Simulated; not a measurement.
# TiIn5: one candidate of a structure search, part 2 of 3

Aim: relax a trial structure of TiIn5 and see where it ends.

DFT PBE, scalar-relativistic, plane waves, PAW. Earlier steps stand in the parts before.

## Step 5: Relaxation on the finer mesh

The end of the coarse run is made exact in the group found at a tolerance of 0.06 Å and reduced to its primitive cell.

Contents of input.yaml:

```yaml
crystal:
  lattice:
    - [0.0, 4.2239765326, 4.2239765326]
    - [4.2239765326, 0.0, 4.2239765326]
    - [4.2239765326, 4.2239765326, 0.0]
  atoms:
    - { symbol: Ti, position: [0.0, 0.0, 0.0], spin: 1.76 }
    - { symbol: In, position: [0.6252183038, 0.6252183038, 0.6252183038] }
    - { symbol: In, position: [0.1243450887, 0.6252183038, 0.6252183038] }
    - { symbol: In, position: [0.6252183038, 0.6252183038, 0.1243450887] }
    - { symbol: In, position: [0.6252183038, 0.1243450887, 0.6252183038] }
    - { symbol: In, position: [0.25, 0.25, 0.25] }
basis:
  ecutwfc: 420
kpoints:
  mp_grid: { grid: [8, 8, 8] }
hamiltonian:
  xc: pbe
scf:
  occupations: { method: gaussian, width: 0.1 }
output:
  forces: true
  stress: true
  eigenvalues: true
  populations: true
magnetization:
  spin_polarized: true
relax:
  adjacent_minimum: "off"
  f_tol: 0.01
  max_steps: 80
  cell: { stress_tol: 0.05 }
```

Launch:

```bash
dft run input.yaml --threads 1 --pin off --max-ram 2560MiB --backend cpu --events-out ev --progress --plain --runs-dir out
```

What it wrote:

```text
Warning: RAYON_NUM_THREADS=1 ignored (pool sized by the plan → 1); use --threads N
Engine: dft, x86_64-unknown-linux-gnu
Pseudopotentials: kind: paw
Pseudopotential: Ti, paw, valence charge 12, recommended cutoff 420 eV (normal), Ti.paw
Pseudopotential: In, paw, valence charge 13, recommended cutoff 420 eV (normal), In.paw
Functional definition: PBE
  parameter kappa = 0.804
  parameter beta = 0.06672455060314922
  exchange = pbe_x(kappa = kappa, mu = beta*pi^2/3)
  correlation = pbe_c(beta = beta)
Crystal: 6 atoms, lattice volume = 150.728 Å³
Basis set: ecut = 420 eV, 2891 PW (Γ), exchange–correlation on 80×80×80 points (8 copies of the dense FFT grid, shifted against one another)
Bands: 48, of which v1, the nominal top of the filled ones, is band 39 counted from 1 (38 counted from 0)
Symmetry: 24 space group operations
Space group: F-43m (ITA 216), of the structure as read, at distance tolerance 5.3e-5 Å
Magnetic group: BNS 216.74 (UNI 1576), of the structure as read, at distance tolerance 5.3e-5 Å
k-points: 29 of 512 (time reversal used)
Non-local potential: Ti, projectors of the file, l = 0: 3, l = 1: 2, l = 2: 3, l = 3: 1
Non-local potential: In, projectors of the file, l = 0: 2, l = 1: 2, l = 2: 2, l = 3: 2
PAW form: soft (Blöchl's): semilocal exchange-correlation on the pseudo side does not see the compensation charge
PAW one-centre angular grid: Ti, 590 points (default); XC on 64 Gauss nodes
PAW one-centre angular grid: In, 590 points (default); XC on 64 Gauss nodes
Initial density: superposition of atomic densities (chi_scale 0.1, normalization cell)
Starting moments: Σ|m| = 1.76 μB on 1 of 6 sites
Initial wavefunctions: pseudopotential atomic-orbital guess
Functional: x = pbe(κ = 0.804, μ = 0.2195149727645171), c = pbe(β = 0.06672455060314922)
iter 1 solved again at ethr=8.36e-4 eV; its pass at ethr=3.10e-3 eV (dr2=6.44e-1 eV) is discarded
SCF iter   1: F=—  HF=-30487.317667 eV  |F-HF|=—  |Δ(HF+E_count)|=         —  Δρ=1.17e-2 (↑1.17e-2 ↓9.55e-3)  dr2=6.48e-1  dr2_m=3.82e-2  M=1.581 μB ∫|m|=1.871 μB  β_m=0.30  ethr=8.36e-4  ⟨swp⟩=1.0  Hψ=15003  notcnv=0
Mixer restart at iter 1: flushing history
preconditioner: auto → Kerker (q_TF=auto, 2.439 Å⁻¹)  [metal: Δε(μ)=0.006 eV  Ē_g=13.194 eV  σ=0.100 eV  W_gap=0.03  n_scr=26 (ndim 8)  ℏωp=25.1 eV  f_vac=0.000  D(μ)=4.28/eV (n_scr^D=26)]
spin=Collinear: Kerker preconditioning applied to the charge; magnetization (m = ρ↑ − ρ↓) channel mixes plain (no charge-response kernel on spin).
SCF iter   2: F=—  HF=-30487.245958 eV  |F-HF|=—  |Δ(HF+E_count)|=   7.17e-2  Δρ=8.27e-3 (↑8.27e-3 ↓7.55e-3)  dr2=3.61e-1  dr2_m=1.67e-2  M=1.601 μB ∫|m|=1.904 μB  β_m=0.63  ethr=8.36e-4  ⟨swp⟩=2.0  Hψ=3261  notcnv=0
SCF iter   3: F=—  HF=-30487.279793 eV  |F-HF|=—  |Δ(HF+E_count)|=   3.38e-2  Δρ=2.61e-3 (↑2.61e-3 ↓2.39e-3)  dr2=5.01e-2  dr2_m=5.12e-4  M=1.658 μB ∫|m|=1.998 μB  β_m=0.82  ethr=4.69e-4  ⟨swp⟩=2.0  Hψ=5339  notcnv=0
SCF iter   4: F=—  HF=-30487.273030 eV  |F-HF|=—  |Δ(HF+E_count)|=         —  Δρ=7.57e-4 (↑6.95e-4 ↓7.57e-4)  dr2=1.95e-3  dr2_m=4.82e-4  M=1.714 μB ∫|m|=2.070 μB  β_m=0.82  ethr=6.50e-5  ⟨swp⟩=2.0  Hψ=3470  notcnv=0  defer=1
Mixer restart at iter 4: flushing history
SCF iter   5: F=—  HF=-30487.274406 eV  |F-HF|=—  |Δ(HF+E_count)|=   1.38e-3  Δρ=7.16e-4 (↑7.16e-4 ↓2.28e-4)  dr2=2.00e-3  dr2_m=9.78e-5  M=1.697 μB ∫|m|=2.054 μB  β_m=0.85  ethr=2.53e-6  ⟨swp⟩=2.1  Hψ=4378  notcnv=0  defer=1
SCF iter   6: F=—  HF=-30487.275144 eV  |F-HF|=—  |Δ(HF+E_count)|=   7.38e-4  Δρ=1.70e-4 (↑1.70e-4 ↓1.51e-4)  dr2=2.39e-4  dr2_m=4.55e-6  M=1.701 μB ∫|m|=2.058 μB  β_m=0.92  ethr=2.53e-6  ⟨swp⟩=2.0  Hψ=5051  notcnv=0  defer=5
SCF iter   7: F=—  HF=-30487.275078 eV  |F-HF|=—  |Δ(HF+E_count)|=   6.60e-5  Δρ=5.39e-5 (↑5.29e-5 ↓5.39e-5)  dr2=1.73e-5  dr2_m=1.94e-6  M=1.702 μB ∫|m|=2.059 μB  β_m=0.96  ethr=3.10e-7  ⟨swp⟩=2.0  Hψ=5013  notcnv=0  defer=2
SCF iter   8: F=—  HF=-30487.275086 eV  |F-HF|=—  |Δ(HF+E_count)|=   7.52e-6  Δρ=1.77e-4 (↑1.77e-4 ↓2.51e-5)  dr2=7.26e-5  dr2_m=1.26e-5  M=1.707 μB ∫|m|=2.064 μB  β_m=0.96  ethr=2.24e-8  ⟨swp⟩=2.0  Hψ=5047  notcnv=0  defer=2
SCF iter   9: F=—  HF=-30487.275087 eV  |F-HF|=—  |Δ(HF+E_count)|=   1.84e-6  Δρ=1.01e-5 (↑1.01e-5 ↓7.26e-6)  dr2=3.89e-7  dr2_m=2.66e-8  M=1.706 μB ∫|m|=2.062 μB  β_m=0.89  ethr=2.24e-8  ⟨swp⟩=2.0  Hψ=5054  notcnv=0  defer=1
SCF iter  10: F=—  HF=-30487.275087 eV  |F-HF|=—  |Δ(HF+E_count)|=   1.91e-7  Δρ=7.02e-6 (↑7.02e-6 ↓2.36e-6)  dr2=3.15e-7  dr2_m=1.01e-8  M=1.706 μB ∫|m|=2.062 μB  β_m=0.92  ethr=5.05e-10  ⟨swp⟩=2.0  Hψ=5051  notcnv=0  defer=1
SCF iter  11: F=—  HF=-30487.275087 eV  |F-HF|=—  |Δ(HF+E_count)|=   9.56e-9  Δρ=1.77e-6 (↑1.77e-6 ↓4.74e-7)  dr2=1.60e-8  dr2_m=9.27e-10  M=1.706 μB ∫|m|=2.062 μB  β_m=0.96  ethr=4.09e-10  ⟨swp⟩=2.0  Hψ=3001  notcnv=0  defer=1
SCF iter  12: F=-30487.275087 eV  HF=-30487.275087 eV  |F-HF|=5.21e-9  |Δ(HF+E_count)|=   1.11e-9  Δρ=1.32e-6 (↑1.32e-6 ↓1.80e-7)  dr2=5.84e-9  dr2_m=6.09e-10  M=1.706 μB ∫|m|=2.062 μB  ethr=2.07e-11  ⟨swp⟩=4.2  Hψ=7089  notcnv=0
SCF 1 converged in 12 iterations: F = -30487.275087 eV  dr2 = 5.84e-9
relax step   1: F+E_penalty+E_count = -30487.27508721 eV  Δ(F+E_penalty+E_count) = +0.000e0 eV  max|allowed force component| = 7.177e-3 eV/Å  Δτ_max = 0.0000 Å  P = +0.397 GPa  Ω = 150.728 Å³  (12 SCF iters, dr2 threshold 1.00e-7 eV, accepted)
[... 17 lines left out ...]
relax step   2: F+E_penalty+E_count = -30487.27640814 eV  Δ(F+E_penalty+E_count) = -1.321e-3 eV  max|allowed force component| = 1.003e-2 eV/Å  Δτ_max = 0.0016 Å  P = -0.015 GPa  Ω = 152.160 Å³  energy of the carried Pulay correction = -3.540e-4 eV  (8 SCF iters, dr2 threshold 3.94e-7 eV, accepted)
[... 11 lines left out ...]
relax step   3: F+E_penalty+E_count = -30487.27642918 eV  Δ(F+E_penalty+E_count) = -2.104e-5 eV  max|allowed force component| = 7.442e-3 eV/Å  Δτ_max = 0.0015 Å  P = -0.009 GPa  Ω = 152.137 Å³  energy of the carried Pulay correction = -3.485e-4 eV  (6 SCF iters, dr2 threshold 6.29e-9 eV, accepted)
[... 15 lines left out ...]
relax step   4: F+E_penalty+E_count = -30487.27676545 eV  Δ(F+E_penalty+E_count) = -3.363e-4 eV  max|allowed force component| = 7.443e-3 eV/Å  Δτ_max = 0.0000 Å  P = -0.010 GPa  Ω = 152.137 Å³  stress off target by 1.01e-2 GPa  SCF on the basis re-selected at this cell (its energy is not comparable with the rows above)  (10 SCF iters)
basis re-selected at this cell: Δ(F+E_penalty+E_count) = -3.363e-4 eV, ΔP = -0.001 GPa vs the last step (what re-selecting the basis moved, of the pressure what is left beyond the Pulay correction that the steps carried, after the strain that the cell walked since its last selection, with what the two solves' SCF thresholds leave and, on support functions, any second-order correction that the steps lacked; it is no measure of the basis error at this ecutwfc). The dense FFT grid was sized anew with the basis: this SCF ran on 45×45×45 points, the steps before it on 40×40×40, so part of this shift can come from that change (see relax.cell in the input reference). This SCF's stress stands 1.01e-2 GPa from its target on what of the cell is left free (relax.cell.stress_tol is 5.00e-2 GPa) and its largest allowed force component is 7.44e-3 eV/Å (relax.f_tol is 1.00e-2 eV/Å): within both
SCF converged after 10 iterations
Magnetization: 1.7407 μB (39.3703 up, 37.6297 down)
Absolute magnetization: 2.0932 μB (∫|ρ↑−ρ↓|, with the PAW one-centre terms)
Spin contamination: 0.1411 ħ² per cell (⟨S²⟩ above its minimum at these occupations)
Per-site moments (μB) at R_I (Å): [(1.5938186352134962, 1.4489713443218055), (-0.02083510059288568, 1.2337109788660652), (-0.020835100592885746, 1.2337109788660652), (-0.02083510059288569, 1.2337109788660652), (-0.0208351005928856, 1.2337109788660652), (0.005017249373937846, 1.4494346235803055)]
Free energy (F): -30487.276765 eV
Harris-Foulkes:  -30487.276765 eV  (|F-HF|=3.64e-12)
Internal energy: -30487.253721 eV  (E = F + TS)
E sigma→0 (E₀):  -30487.265243 eV
Entropy (-TS):   -0.023044 eV (-3.841 meV/atom)
Fermi energy:    10.375796 eV
--- Per-component energies (eV) ---
  E_band       = -314.042304
  E_kinetic    = 1479.084922
  E_local      = -6476.992674  (includes V_loc(G=0)·N_el)
  E_nonlocal   = 1843.425435
  E_hartree    = 2567.182152
  E_xc         = -1174.660713
  E_vxc        = -618.674437  (∫ρ·V_xc dr)
  E_paw        = -21814.447503  (= ΣΔE_a)
  E_vpaw       = -1675.250113  (= ΣTr[D̂ρ^β])
  E_aug_tail   = 0.000261  (compensation charges beyond the density's cutoff)
  E_ewald      = -6910.845602
  E_smearing   = -0.023044  (= −TS)
  E_closure    = -0.000000  (closes the sum)
  Σ components = -30487.276765   (vs F -30487.276765, Δ=0.00e0)
--- Forces (eV/Å), atoms counted from 1 ---
  atom   1  Ti    -0.00000000    -0.00000000    -0.00000000
  atom   2  In     0.00744323     0.00744323     0.00744323
  atom   3  In     0.00744323    -0.00744323    -0.00744323
  atom   4  In    -0.00744323    -0.00744323     0.00744323
  atom   5  In    -0.00744323     0.00744323    -0.00744323
  atom   6  In     0.00000000     0.00000000     0.00000000
  max |Σ_I F_I| component: 1.86e-16 eV/Å
--- Stress (GPa, compression-positive) ---
       -0.010094      -0.000000      -0.000000
       -0.000000      -0.010094       0.000000
       -0.000000       0.000000      -0.010094
  P = ⅓ Tr σ = -0.0101 GPa (-0.101 kbar)
--- Band table (eV; the first three rows and the last of 58) ---
  k-point 0 ↑: bands = ["-47.6092", "-23.8739", "-23.8739", "-23.8739", "-4.9831", "-4.7009", "-4.7009", "-4.7009", "-4.6466", "-4.6466", "-4.3513", "-4.3513", "-4.3513", "-4.1365", "-4.1365", "-4.1137", "-4.1137", "-4.1137", "-4.1040", "-4.1040", "-4.1040", "-3.9879", "-3.9879", "-3.9879", "-3.9836", "-3.9836", "-3.8218", "-3.8218", "-3.8218", "0.7901", "6.3446", "7.3934", "7.4520", "7.4520", "7.4520", "8.0944", "8.0944", "8.0944", "9.1990", "9.1990", "11.0239", "11.0239", "11.0239", "11.7605", "11.7605", "11.7605", "12.0379", "12.3566"]
[... 3 lines left out ...]
--- Relaxed structure (3 steps of the walk, 3 accepted, 1 SCFs on fresh bases) ---
  F+E_penalty+E_count = -30487.27676545 eV   max|allowed force component| = 7.443e-3 eV/Å   (the final SCF, on the basis selected at the relaxed cell)
  cell:  # Å, volume = 152.1375 Å³
    - [2.2292252643918208e-33, 4.237100234095438, 4.237100234095438]
    - [4.237100234095438, 3.681406293767065e-33, 4.237100234095438]
    - [4.237100234095438, 4.237100234095438, 3.694144723849303e-33]
  atoms:
    - { symbol: Ti, position: [1.4972887808491745e-20, 1.4972887808491456e-20, -6.4169519179250845e-21] }
    - { symbol: In, position: [0.6252197792539358, 0.6252197792539358, 0.6252197792539358] }
    - { symbol: In, position: [0.12434066223819273, 0.6252197792539358, 0.6252197792539358] }
    - { symbol: In, position: [0.6252197792539358, 0.6252197792539358, 0.12434066223819273] }
    - { symbol: In, position: [0.6252197792539358, 0.12434066223819273, 0.6252197792539358] }
    - { symbol: In, position: [0.24999999999999994, 0.24999999999999994, 0.24999999999999994] }
--- Löwdin populations: 6 sites ---
  site symbol       q [e]    m [muB]
     0     Ti     11.1748     1.8179
     1     In     13.1546    -0.0320
     2     In     13.1546    -0.0320
     3     In     13.1546    -0.0320
     4     In     13.1546    -0.0320
     5     In     13.0340     0.0259
  spilling = 0.002246 (of n_electrons = 77.000000)
```

Run time: 81 s. Hardware: 1 thread of Intel Xeon 6975P-C (Granite Rapids), shared host; peak memory 0.7 GiB.

Step by step:

```
step  E - E(step 1) (eV/cell)  largest force component (eV/Å)  pressure (GPa)  volume (Å³)
   1                   0.0000                          0.0072            0.40       150.73
   2                  -0.0013                          0.0100           -0.01       152.16
   3                  -0.0013                          0.0074           -0.01       152.14
   4                  -0.0017                          0.0074           -0.01       152.14
```

Step 1 is the start. Step 4 repeats the geometry before it on a plane-wave basis chosen anew for that cell, so its energy need not be comparable with the rows above.

Lengths and angles in the start's conventional setting:

|  | before | after | change |
| --- | --- | --- | --- |
| a (Å) | 8.448 | 8.474 | +0.3 % |
| b (Å) | 8.448 | 8.474 | +0.3 % |
| c (Å) | 8.448 | 8.474 | +0.3 % |
| volume (Å³/atom) | 25.12 | 25.36 | +0.9 % |
| shortest distance (Å) | 2.982 | 2.991 | +0.3 % |
| space group (0.01 Å) | F-43m | F-43m | same |

The run keeps the 24 symmetry operations of the start, so it could not have lowered the symmetry.

Site by site:

```csv
atom,moment in the atom's sphere (μB),Löwdin electrons
Ti1,1.59,11.17
In2,-0.02,13.15
In3,-0.02,13.15
In4,-0.02,13.15
In5,-0.02,13.15
In6,0.01,13.03
```

The Löwdin counts miss 0.17 of the 77 electrons, which the atomic orbitals do not span, so they are no charges.

(Continued in part 3 of 3.)
